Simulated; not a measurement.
# GeN: properties of a relaxed candidate, part 2 of 3

This session takes a relaxed cell of GeN and sets out to compute bands, density of states and charges, tighten the relaxation, compute its phonons and get its elastic tensor.

DFT PBE, scalar-relativistic, plane waves, PAW.

### 3 A stricter relaxation, on the response runs' mesh and smearing

Input file input.yaml:

```yaml
crystal:
  lattice:
    - [-1.5475666822, 3.8289127779, 2.5704005252]
    - [1.5475666822, -3.8289127779, 2.5704005252]
    - [1.5475666822, 3.8289127779, -2.5704005252]
  atoms:
    - { symbol: Ge, position: [0.2707843264, 0.6061382648, 0.6646460617] }
    - { symbol: Ge, position: [0.9414922031, 0.6061382648, 0.3353539383] }
    - { symbol: "N", position: [0.0111498159, 0.2625783527, 0.7485714632] }
    - { symbol: "N", position: [0.5140068896, 0.2625783527, 0.2514285368] }
basis:
  ecutwfc: 420
kpoints:
  mp_grid: { grid: [10, 10, 10] }
hamiltonian:
  xc: pbe
scf:
  occupations: { method: fixed }
output:
  forces: true
  stress: true
  eigenvalues: true
relax:
  adjacent_minimum: "off"
  f_tol: 0.001
  max_steps: 60
  cell: { stress_tol: 0.01 }
```

Run with:

```bash
$ dft run input.yaml --threads 1 --pin off --max-ram 2560MiB --backend cpu --events-out ev --progress --plain --runs-dir out
```

The log of the run:

```text
Warning: RAYON_NUM_THREADS=1 ignored (pool sized by the plan → 1); use --threads N
Engine: dft, aarch64-unknown-linux-gnu
Pseudopotentials: kind: paw
Pseudopotential: Ge, paw, valence charge 14, recommended cutoff 420 eV (normal), Ge.paw
Pseudopotential: N, paw, valence charge 5, recommended cutoff 420 eV (normal), N.paw
Functional definition: PBE
  parameter kappa = 0.804
  parameter beta = 0.06672455060314922
  exchange = pbe_x(kappa = kappa, mu = beta*pi^2/3)
  correlation = pbe_c(beta = beta)
Crystal: 4 atoms, lattice volume = 60.924 Å³
Basis set: ecut = 420 eV, 1189 PW (Γ), exchange–correlation on 72×72×72 points (8 copies of the dense FFT grid, shifted against one another)
Bands: 23, of which v1, the nominal top of the filled ones, is band 19 counted from 1 (18 counted from 0)
Symmetry: 4 space group operations
Space group: Imm2 (ITA 44), of the structure as read, at distance tolerance 3.9e-5 Å
k-points: 171 of 1000 (time reversal used)
Non-local potential: Ge, projectors of the file, l = 0: 2, l = 1: 2, l = 2: 3, l = 3: 1
Non-local potential: N, projectors of the file, l = 0: 2, l = 1: 2, l = 2: 1
PAW form: soft (Blöchl's): semilocal exchange-correlation on the pseudo side does not see the compensation charge
PAW one-centre angular grid: Ge, 590 points (default); XC on 64 Gauss nodes
PAW one-centre angular grid: N, 110 points (default); XC on 64 Gauss nodes
Initial density: superposition of atomic densities (neutral atoms: chi_scale 0, normalization atom), corrected by the library's trained network
Initial wavefunctions: pseudopotential atomic-orbital guess
Functional: x = pbe(κ = 0.804, μ = 0.2195149727645171), c = pbe(β = 0.06672455060314922)
SCF iter   1: F=—  HF=-9357.653751 eV  |F-HF|=—  |Δ(HF+E_count)|=         —  Δρ=4.95e-3  dr2=9.95e-3  ethr=1.77e-3  ⟨swp⟩=5.0  Hψ=15358  notcnv=0  defer=340
preconditioner: auto → none  [insulator: Δε(μ)=0.682 eV  Ē_g=20.996 eV  n_scr=16 (ndim 8)  ℏωp=29.3 eV  f_vac=0.145  ε∞_Penn≈3.0]
SCF iter   2: F=—  HF=-9357.651255 eV  |F-HF|=—  |Δ(HF+E_count)|=   2.50e-3  Δρ=2.52e-3  dr2=2.39e-3  ethr=2.62e-5  ⟨swp⟩=2.8  Hψ=8501  notcnv=0  defer=342
SCF iter   3: F=—  HF=-9357.650956 eV  |F-HF|=—  |Δ(HF+E_count)|=   2.99e-4  Δρ=1.13e-3  dr2=3.69e-4  ethr=6.29e-6  ⟨swp⟩=2.0  Hψ=5629  notcnv=0  defer=342
SCF iter   4: F=—  HF=-9357.651049 eV  |F-HF|=—  |Δ(HF+E_count)|=   9.30e-5  Δρ=3.96e-4  dr2=4.14e-5  ethr=9.71e-7  ⟨swp⟩=3.0  Hψ=7505  notcnv=0  defer=342
SCF iter   5: F=—  HF=-9357.651072 eV  |F-HF|=—  |Δ(HF+E_count)|=   2.29e-5  Δρ=1.02e-4  dr2=2.91e-6  ethr=1.09e-7  ⟨swp⟩=2.0  Hψ=7160  notcnv=0  defer=1
SCF iter   6: F=-9357.651075 eV  HF=-9357.651075 eV  |F-HF|=1.64e-7  |Δ(HF+E_count)|=   3.22e-6  Δρ=1.46e-5  dr2=7.66e-8  ethr=2.63e-10  ⟨swp⟩=5.7  Hψ=20218  notcnv=0
SCF 1 converged in 6 iterations: F = -9357.651075 eV  dr2 = 7.66e-8
relax step   1: F+E_penalty+E_count = -9357.65107515 eV  Δ(F+E_penalty+E_count) = +0.000e0 eV  max|allowed force component| = 2.000e-3 eV/Å  Δτ_max = 0.0000 Å  P = +0.017 GPa  Ω = 60.924 Å³  (6 SCF iters, dr2 threshold 1.00e-7 eV, accepted)
Crystal: 4 atoms, lattice volume = 60.939 Å³
Initial density: handed on by an earlier stage of this run
Initial wavefunctions: those handed on with the density
iter 1 solved again at ethr=6.99e-9 eV; its pass at ethr=3.10e-3 eV (dr2=2.66e-6 eV) is discarded
SCF iter   1: F=—  HF=-9357.651040 eV  |F-HF|=—  |Δ(HF+E_count)|=         —  Δρ=1.09e-4  dr2=2.82e-6  ethr=6.99e-9  ⟨swp⟩=2.2  Hψ=17683  notcnv=0  defer=1
preconditioner: auto → none  [insulator: Δε(μ)=0.659 eV  Ē_g=21.002 eV  n_scr=16 (ndim 8)  ℏωp=29.3 eV  f_vac=0.148  ε∞_Penn≈2.9]
SCF iter   2: F=—  HF=-9357.651050 eV  |F-HF|=—  |Δ(HF+E_count)|=   1.02e-5  Δρ=5.30e-5  dr2=4.33e-7  ethr=6.99e-9  ⟨swp⟩=2.0  Hψ=4769  notcnv=0  defer=1
SCF iter   3: F=—  HF=-9357.651050 eV  |F-HF|=—  |Δ(HF+E_count)|=   5.95e-8  Δρ=1.04e-5  dr2=2.83e-8  ethr=1.14e-9  ⟨swp⟩=2.9  Hψ=6905  notcnv=0  defer=1
SCF iter   4: F=—  HF=-9357.651050 eV  |F-HF|=—  |Δ(HF+E_count)|=   1.11e-9  Δρ=3.43e-6  dr2=5.68e-9  ethr=7.46e-11  ⟨swp⟩=2.4  Hψ=6981  notcnv=0  defer=1
SCF iter   5: F=-9357.651050 eV  HF=-9357.651050 eV  |F-HF|=1.64e-10  |Δ(HF+E_count)|=  8.59e-10  Δρ=1.07e-6  dr2=4.43e-10  ethr=3.00e-12  ⟨swp⟩=7.0  Hψ=17919  notcnv=0
SCF 2 converged in 5 iterations: F = -9357.651050 eV  dr2 = 4.43e-10
relax step   2: F+E_penalty+E_count = -9357.65104983 eV  Δ(F+E_penalty+E_count) = +2.533e-5 eV  max|allowed force component| = 1.908e-3 eV/Å  Δτ_max = 0.0008 Å  P = +0.000 GPa  Ω = 60.939 Å³  energy of the carried Pulay correction = -3.048e-5 eV  (5 SCF iters, dr2 threshold 1.14e-9 eV, accepted)
Crystal: 4 atoms, lattice volume = 60.959 Å³
iter 1 solved again at ethr=3.51e-8 eV; its pass at ethr=3.10e-3 eV (dr2=1.33e-5 eV) is discarded
SCF iter   1: F=—  HF=-9357.651004 eV  |F-HF|=—  |Δ(HF+E_count)|=         —  Δρ=2.40e-4  dr2=1.43e-5  ethr=3.51e-8  ⟨swp⟩=2.2  Hψ=15320  notcnv=0  defer=6
preconditioner: auto → none  [insulator: Δε(μ)=0.652 eV  Ē_g=21.002 eV  n_scr=16 (ndim 8)  ℏωp=29.3 eV  f_vac=0.149  ε∞_Penn≈2.9]
SCF iter   2: F=—  HF=-9357.651013 eV  |F-HF|=—  |Δ(HF+E_count)|=   9.26e-6  Δρ=1.17e-4  dr2=2.08e-6  ethr=3.51e-8  ⟨swp⟩=2.0  Hψ=4755  notcnv=0
SCF iter   3: F=—  HF=-9357.651013 eV  |F-HF|=—  |Δ(HF+E_count)|=   4.21e-7  Δρ=2.17e-5  dr2=7.56e-8  ethr=5.48e-9  ⟨swp⟩=2.0  Hψ=5448  notcnv=0
SCF iter   4: F=—  HF=-9357.651013 eV  |F-HF|=—  |Δ(HF+E_count)|=   1.66e-8  Δρ=3.29e-6  dr2=2.59e-9  ethr=1.99e-10  ⟨swp⟩=3.0  Hψ=7182  notcnv=0
SCF iter   5: F=—  HF=-9357.651013 eV  |F-HF|=—  |Δ(HF+E_count)|=  3.84e-10  Δρ=1.30e-6  dr2=8.74e-10  ethr=1.00e-12  ⟨swp⟩=6.1  Hψ=18941  notcnv=0
SCF iter   6: F=-9357.651013 eV  HF=-9357.651013 eV  |F-HF|=5.46e-11  |Δ(HF+E_count)|=  1.64e-10  Δρ=5.21e-7  dr2=1.14e-10  ethr=1.00e-12  ⟨swp⟩=3.0  Hψ=15707  notcnv=0
SCF 3 converged in 6 iterations: F = -9357.651013 eV  dr2 = 1.14e-10
relax step   3: F+E_penalty+E_count = -9357.65101294 eV  Δ(F+E_penalty+E_count) = +3.688e-5 eV  max|allowed force component| = 1.263e-3 eV/Å  Δτ_max = 0.0018 Å  P = -0.017 GPa  Ω = 60.959 Å³  energy of the carried Pulay correction = -7.141e-5 eV  (6 SCF iters, dr2 threshold 2.27e-10 eV, accepted)
Crystal: 4 atoms, lattice volume = 60.956 Å³
iter 1 solved again at ethr=1.82e-9 eV; its pass at ethr=3.10e-3 eV (dr2=6.93e-7 eV) is discarded
SCF iter   1: F=—  HF=-9357.651009 eV  |F-HF|=—  |Δ(HF+E_count)|=         —  Δρ=5.14e-5  dr2=7.45e-7  ethr=1.82e-9  ⟨swp⟩=2.0  Hψ=17948  notcnv=0
preconditioner: auto → none  [insulator: Δε(μ)=0.653 eV  Ē_g=21.003 eV  n_scr=16 (ndim 8)  ℏωp=29.3 eV  f_vac=0.148  ε∞_Penn≈2.9]
SCF iter   2: F=—  HF=-9357.651019 eV  |F-HF|=—  |Δ(HF+E_count)|=   1.05e-5  Δρ=2.65e-5  dr2=2.00e-7  ethr=1.82e-9  ⟨swp⟩=2.0  Hψ=5393  notcnv=0
SCF iter   3: F=—  HF=-9357.651019 eV  |F-HF|=—  |Δ(HF+E_count)|=   2.17e-8  Δρ=1.29e-5  dr2=4.55e-8  ethr=5.26e-10  ⟨swp⟩=2.0  Hψ=5454  notcnv=0
SCF iter   4: F=-9357.651019 eV  HF=-9357.651019 eV  |F-HF|=4.64e-10  |Δ(HF+E_count)|=   3.71e-9  Δρ=2.45e-6  dr2=9.28e-10  ethr=4.02e-12  ⟨swp⟩=4.7  Hψ=20276  notcnv=0
SCF 4 converged in 4 iterations: F = -9357.651019 eV  dr2 = 9.28e-10
relax step   4: F+E_penalty+E_count = -9357.65101909 eV  Δ(F+E_penalty+E_count) = -6.147e-6 eV  max|allowed force component| = 2.339e-3 eV/Å  Δτ_max = 0.0002 Å  P = -0.006 GPa  Ω = 60.956 Å³  energy of the carried Pulay correction = -6.585e-5 eV  (4 SCF iters, dr2 threshold 1.53e-9 eV, accepted)
Crystal: 4 atoms, lattice volume = 60.954 Å³
iter 1 solved again at ethr=1.82e-10 eV; its pass at ethr=3.10e-3 eV (dr2=6.92e-8 eV) is discarded
SCF iter   1: F=—  HF=-9357.651012 eV  |F-HF|=—  |Δ(HF+E_count)|=         —  Δρ=1.61e-5  dr2=6.68e-8  ethr=1.82e-10  ⟨swp⟩=2.3  Hψ=18002  notcnv=0
preconditioner: auto → none  [insulator: Δε(μ)=0.653 eV  Ē_g=21.003 eV  n_scr=16 (ndim 8)  ℏωp=29.3 eV  f_vac=0.149  ε∞_Penn≈2.9]
SCF iter   2: F=—  HF=-9357.651023 eV  |F-HF|=—  |Δ(HF+E_count)|=   1.06e-5  Δρ=7.14e-6  dr2=1.15e-8  ethr=1.76e-10  ⟨swp⟩=2.4  Hψ=6014  notcnv=0
SCF iter   3: F=—  HF=-9357.651023 eV  |F-HF|=—  |Δ(HF+E_count)|=  5.28e-11  Δρ=3.45e-6  dr2=6.02e-9  ethr=3.02e-11  ⟨swp⟩=2.0  Hψ=5385  notcnv=0
SCF iter   4: F=-9357.651023 eV  HF=-9357.651023 eV  |F-HF|=7.28e-12  |Δ(HF+E_count)|=   1.24e-9  Δρ=6.80e-7  dr2=1.10e-10  ethr=1.00e-12  ⟨swp⟩=4.0  Hψ=19694  notcnv=0
SCF 5 converged in 4 iterations: F = -9357.651023 eV  dr2 = 1.10e-10
relax step   5: F+E_penalty+E_count = -9357.65102284 eV  Δ(F+E_penalty+E_count) = -3.748e-6 eV  max|allowed force component| = 2.751e-4 eV/Å  Δτ_max = 0.0001 Å  P = -0.001 GPa  Ω = 60.954 Å³  energy of the carried Pulay correction = -6.233e-5 eV  (4 SCF iters, dr2 threshold 3.42e-10 eV, accepted)
Initial wavefunctions: pseudopotential atomic-orbital guess (no wavefunctions were taken with the density)
iter 1 solved again at ethr=1.97e-7 eV; its pass at ethr=3.10e-3 eV (dr2=7.48e-5 eV) is discarded
SCF iter   1: F=—  HF=-9357.651077 eV  |F-HF|=—  |Δ(HF+E_count)|=         —  Δρ=2.76e-6  dr2=9.32e-10  ethr=1.97e-7  ⟨swp⟩=2.6  Hψ=24193  notcnv=0  defer=341
eigensolver tolerance schedule: the retry pair's looser diagonalisation over-reported the residual by 80212.13 of it (diagonalisation noise at an unbounded share of the residual, at the tolerance the schedule requests for it); recorded, not acted on — ethr = c·dr2/N_el stays at c = 1.0e-1
SCF iter   2: F=—  HF=-9357.651087 eV  |F-HF|=—  |Δ(HF+E_count)|=   1.03e-5  Δρ=1.94e-6  dr2=1.04e-9  ethr=2.45e-12  ⟨swp⟩=4.0  Hψ=10918  notcnv=0  defer=116
SCF iter   3: F=—  HF=-9357.651087 eV  |F-HF|=—  |Δ(HF+E_count)|=  4.00e-11  Δρ=1.11e-6  dr2=1.26e-10  ethr=2.45e-12  ⟨swp⟩=3.0  Hψ=7182  notcnv=0  defer=116
SCF iter   4: F=—  HF=-9357.651087 eV  |F-HF|=—  |Δ(HF+E_count)|=  4.37e-10  Δρ=3.32e-7  dr2=3.29e-11  ethr=1.00e-12  ⟨swp⟩=2.0  Hψ=7149  notcnv=0  defer=116
SCF iter   5: F=—  HF=-9357.651087 eV  |F-HF|=—  |Δ(HF+E_count)|=  2.36e-11  Δρ=1.70e-7  dr2=1.53e-11  ethr=1.00e-12  ⟨swp⟩=2.0  Hψ=5005  notcnv=0  defer=116
SCF iter   6: F=-9357.651087 eV  HF=-9357.651087 eV  |F-HF|=3.64e-12  |Δ(HF+E_count)|=  5.46e-12  Δρ=4.31e-8  dr2=7.44e-13  ethr=1.00e-12  ⟨swp⟩=7.0  Hψ=20120  notcnv=0
SCF 6 converged in 6 iterations: F = -9357.651087 eV  dr2 = 7.44e-13
relax step   6: F+E_penalty+E_count = -9357.65108739 eV  Δ(F+E_penalty+E_count) = -6.455e-5 eV  max|allowed force component| = 2.782e-4 eV/Å  Δτ_max = 0.0000 Å  P = +0.000 GPa  Ω = 60.954 Å³  stress off target by 2.95e-2 GPa  SCF on the basis re-selected at this cell (its energy is not comparable with the rows above)  (6 SCF iters)
basis re-selected at this cell: Δ(F+E_penalty+E_count) = -6.455e-5 eV, ΔP = +0.001 GPa vs the last step (what re-selecting the basis moved, of the pressure what is left beyond the Pulay correction that the steps carried, after the strain that the cell walked since its last selection, with what the two solves' SCF thresholds leave and, on support functions, any second-order correction that the steps lacked; it is no measure of the basis error at this ecutwfc). This SCF's stress stands 2.95e-2 GPa from its target on what of the cell is left free (relax.cell.stress_tol is 1.00e-2 GPa) and its largest allowed force component is 2.78e-4 eV/Å (relax.f_tol is 1.00e-3 eV/Å): not within both, so this SCF does not close the relaxation
Crystal: 4 atoms, lattice volume = 60.962 Å³
iter 1 solved again at ethr=3.28e-9 eV; its pass at ethr=3.10e-3 eV (dr2=1.25e-6 eV) is discarded
SCF iter   1: F=—  HF=-9357.651060 eV  |F-HF|=—  |Δ(HF+E_count)|=         —  Δρ=7.55e-5  dr2=1.39e-6  ethr=3.28e-9  ⟨swp⟩=2.0  Hψ=17952  notcnv=0  defer=1
preconditioner: auto → none  [insulator: Δε(μ)=0.651 eV  Ē_g=21.003 eV  n_scr=16 (ndim 8)  ℏωp=29.3 eV  f_vac=0.149  ε∞_Penn≈2.9]
SCF iter   2: F=—  HF=-9357.651071 eV  |F-HF|=—  |Δ(HF+E_count)|=   1.04e-5  Δρ=3.65e-5  dr2=2.71e-7  ethr=3.28e-9  ⟨swp⟩=2.0  Hψ=5127  notcnv=0  defer=1
SCF iter   3: F=—  HF=-9357.651071 eV  |F-HF|=—  |Δ(HF+E_count)|=   2.57e-8  Δρ=1.72e-5  dr2=1.27e-7  ethr=7.14e-10  ⟨swp⟩=2.0  Hψ=5464  notcnv=0  defer=1
SCF iter   4: F=—  HF=-9357.651071 eV  |F-HF|=—  |Δ(HF+E_count)|=   2.57e-8  Δρ=3.67e-6  dr2=3.05e-9  ethr=3.34e-10  ⟨swp⟩=2.1  Hψ=5597  notcnv=0  defer=1
SCF iter   5: F=-9357.651071 eV  HF=-9357.651071 eV  |F-HF|=3.64e-12  |Δ(HF+E_count)|=  3.09e-10  Δρ=7.53e-7  dr2=1.29e-10  ethr=5.74e-12  ⟨swp⟩=6.0  Hψ=17909  notcnv=0
SCF 7 converged in 5 iterations: F = -9357.651071 eV  dr2 = 1.29e-10
relax step   7: F+E_penalty+E_count = -9357.65107066 eV  Δ(F+E_penalty+E_count) = +1.673e-5 eV  max|allowed force component| = 3.750e-4 eV/Å  Δτ_max = 0.0005 Å  P = +0.001 GPa  Ω = 60.962 Å³  energy of the carried Pulay correction = -1.873e-5 eV  (5 SCF iters, dr2 threshold 2.18e-9 eV, accepted)
iter 1 solved again at ethr=1.97e-7 eV; its pass at ethr=3.10e-3 eV (dr2=7.47e-5 eV) is discarded
SCF iter   1: F=—  HF=-9357.651077 eV  |F-HF|=—  |Δ(HF+E_count)|=         —  Δρ=1.99e-6  dr2=8.59e-10  ethr=1.97e-7  ⟨swp⟩=2.6  Hψ=24203  notcnv=0  defer=341
eigensolver tolerance schedule: the retry pair's looser diagonalisation over-reported the residual by 86938.21 of it (diagonalisation noise at an unbounded share of the residual, at the tolerance the schedule requests for it); recorded, not acted on — ethr = c·dr2/N_el stays at c = 1.0e-1
SCF iter   2: F=—  HF=-9357.651088 eV  |F-HF|=—  |Δ(HF+E_count)|=   1.10e-5  Δρ=1.63e-6  dr2=1.06e-9  ethr=2.26e-12  ⟨swp⟩=4.0  Hψ=10941  notcnv=0  defer=116
SCF iter   3: F=—  HF=-9357.651088 eV  |F-HF|=—  |Δ(HF+E_count)|=  3.31e-10  Δρ=8.36e-7  dr2=1.24e-10  ethr=2.26e-12  ⟨swp⟩=3.0  Hψ=7182  notcnv=0  defer=116
SCF iter   4: F=—  HF=-9357.651088 eV  |F-HF|=—  |Δ(HF+E_count)|=  1.31e-10  Δρ=3.32e-7  dr2=2.54e-11  ethr=1.00e-12  ⟨swp⟩=2.9  Hψ=7438  notcnv=0  defer=116
SCF iter   5: F=—  HF=-9357.651088 eV  |F-HF|=—  |Δ(HF+E_count)|=  4.18e-11  Δρ=1.58e-7  dr2=1.42e-11  ethr=1.00e-12  ⟨swp⟩=1.0  Hψ=3936  notcnv=0  defer=116
SCF iter   6: F=—  HF=-9357.651088 eV  |F-HF|=—  |Δ(HF+E_count)|=  5.46e-12  Δρ=7.44e-8  dr2=2.84e-12  ethr=1.00e-12  ⟨swp⟩=1.0  Hψ=3933  notcnv=0  defer=116
SCF iter   7: F=-9357.651088 eV  HF=-9357.651088 eV  |F-HF|=3.64e-12  |Δ(HF+E_count)|=  1.82e-12  Δρ=3.04e-8  dr2=4.29e-13  ethr=1.00e-12  ⟨swp⟩=7.7  Hψ=18603  notcnv=0
SCF 8 converged in 7 iterations: F = -9357.651088 eV  dr2 = 4.29e-13
relax step   8: F+E_penalty+E_count = -9357.65108773 eV  Δ(F+E_penalty+E_count) = -1.707e-5 eV  max|allowed force component| = 3.801e-4 eV/Å  Δτ_max = 0.0000 Å  P = +0.002 GPa  Ω = 60.962 Å³  stress off target by 7.53e-3 GPa  SCF on the basis re-selected at this cell (its energy is not comparable with the rows above)  (7 SCF iters)
basis re-selected at this cell: Δ(F+E_penalty+E_count) = -1.707e-5 eV, ΔP = +0.000 GPa vs the last step (what re-selecting the basis moved, of the pressure what is left beyond the Pulay correction that the steps carried, after the strain that the cell walked since its last selection, with what the two solves' SCF thresholds leave and, on support functions, any second-order correction that the steps lacked; it is no measure of the basis error at this ecutwfc). This SCF's stress stands 7.53e-3 GPa from its target on what of the cell is left free (relax.cell.stress_tol is 1.00e-2 GPa) and its largest allowed force component is 3.80e-4 eV/Å (relax.f_tol is 1.00e-3 eV/Å): within both
SCF converged after 7 iterations
Free energy (F): -9357.651088 eV
Harris-Foulkes:  -9357.651088 eV  (|F-HF|=3.64e-12)
Internal energy: -9357.651088 eV  (E = F + TS)
E sigma→0 (E₀):  -9357.651088 eV
Fermi energy:    8.041821 eV
--- Per-component energies (eV) ---
  E_band       = -327.676872
  E_kinetic    = 483.992338
  E_local      = -5734.845141  (includes V_loc(G=0)·N_el)
  E_nonlocal   = 935.110759
  E_hartree    = 2471.222803
  E_xc         = -269.728697
  E_vxc        = -280.163263  (∫ρ·V_xc dr)
  E_paw        = -4300.536849  (= ΣΔE_a)
  E_vpaw       = -674.217903  (= ΣTr[D̂ρ^β])
  E_aug_tail   = 0.000713  (compensation charges beyond the density's cutoff)
  E_ewald      = -2942.867014
  E_smearing   = -0.000000  (= −TS)
  E_closure    = -0.000000  (closes the sum)
  Σ components = -9357.651088   (vs F -9357.651088, Δ=0.00e0)
--- Forces (eV/Å), atoms counted from 1 ---
  atom   1  Ge     0.00000000     0.00038010     0.00017718
  atom   2  Ge     0.00000000    -0.00038010     0.00017718
  atom   3  N      0.00000000     0.00007369    -0.00017718
  atom   4  N      0.00000000    -0.00007369    -0.00017718
  max |Σ_I F_I| component: 6.84e-9 eV/Å
--- Stress (GPa, compression-positive) ---
       -0.002296       0.000000       0.000000
        0.000000       0.007530       0.000000
        0.000000       0.000000      -0.000154
  P = ⅓ Tr σ = 0.0017 GPa (0.017 kbar)
--- Band table (eV; the first three rows and the last of 171) ---
  k-point 0: bands = ["-17.1547", "-17.1181", "-17.0714", "-17.0646", "-17.0088", "-16.9827", "-16.9613", "-16.9533", "-16.9101", "-16.8877", "-9.5538", "-6.6933", "-1.4873", "1.8741", "3.6613", "3.9130", "4.2981", "5.2010", "6.7538", "10.8201", "10.9045", "12.2225", "13.7451"]
  k-point 1: bands = ["-17.1508", "-17.1097", "-17.0812", "-17.0574", "-17.0109", "-16.9842", "-16.9631", "-16.9497", "-16.9127", "-16.8859", "-9.4291", "-6.6388", "-1.4649", "1.8878", "3.1171", "3.8049", "4.3995", "4.8550", "6.6810", "11.2383", "11.4874", "12.1057", "13.1818"]
  k-point 2: bands = ["-17.1437", "-17.1099", "-17.0732", "-17.0513", "-17.0130", "-16.9866", "-16.9693", "-16.9414", "-16.9171", "-16.8814", "-9.0632", "-6.5064", "-1.4290", "1.6958", "2.0634", "3.4446", "4.0356", "5.0794", "6.5235", "10.8696", "12.3895", "12.5854", "13.5955"]
  k-point 170: bands = ["-17.1807", "-17.0865", "-17.0653", "-17.0523", "-17.0416", "-16.9997", "-16.9494", "-16.9259", "-16.9073", "-16.9040", "-9.1889", "-6.9072", "-2.9502", "1.8724", "3.4593", "4.4269", "5.3213", "6.8851", "8.0418", "8.6929", "10.2031", "13.3629", "14.3782"]
--- Relaxed structure (6 steps of the walk, 6 accepted, 2 SCFs on fresh bases) ---
  F+E_penalty+E_count = -9357.65108773 eV   max|allowed force component| = 3.801e-4 eV/Å   (the final SCF, on the basis selected at the relaxed cell)
  cell:  # Å, volume = 60.9619 Å³
    - [-1.547496341160187, 3.8314407646918993, 2.570437288349795]
    - [1.547496341160187, -3.8314407646918993, 2.570437288349795]
    - [1.547496341160187, 3.8314407646918993, -2.570437288349795]
  atoms:
    - { symbol: Ge, position: [0.27054345374039146, 0.6059769244560959, 0.6645665292842955] }
    - { symbol: Ge, position: [0.9414103951718005, 0.6059769244560959, 0.3354334707157046] }
    - { symbol: N, position: [0.011719934723406128, 0.26273969304390427, 0.7489802416795018] }
    - { symbol: N, position: [0.5137594513644024, 0.2627396930439042, 0.2510197583204981] }
```

Wall time 3.5 min (1 thread of Arm Neoverse V1, shared host); peak memory 0.52 GiB.

Relaxation path:

```csv
step,E - E(step 1) (eV/cell),largest force component (eV/Å),pressure (GPa),volume (Å³)
1,0.0000,0.0020,0.02,60.92
2,0.0000,0.0019,0.00,60.94
3,0.0001,0.0013,-0.02,60.96
4,0.0001,0.0023,-0.01,60.96
5,0.0001,0.0003,0.00,60.95
6,0.0000,0.0003,0.00,60.95
7,0.0000,0.0004,0.00,60.96
8,0.0000,0.0004,0.00,60.96
```

Step 1 is the start. Steps 6, 8 each repeat the geometry before them on a plane-wave basis chosen anew, so the energy can jump there without any move.

Lengths and angles in the start's conventional setting:

|  | before | after | change |
| --- | --- | --- | --- |
| a (Å) | 3.095 | 3.095 | 0.0 % |
| b (Å) | 7.658 | 7.663 | +0.1 % |
| c (Å) | 5.141 | 5.141 | 0.0 % |
| volume (Å³/atom) | 15.23 | 15.24 | +0.1 % |
| shortest distance (Å) | 1.866 | 1.866 | 0.0 % |
| space group (0.01 Å) | Imm2 | Imm2 | same |

Forces and stress were held to the start's 4 operations: a distortion of lower symmetry was not tested.

(Part 2 of 3 ends here.)
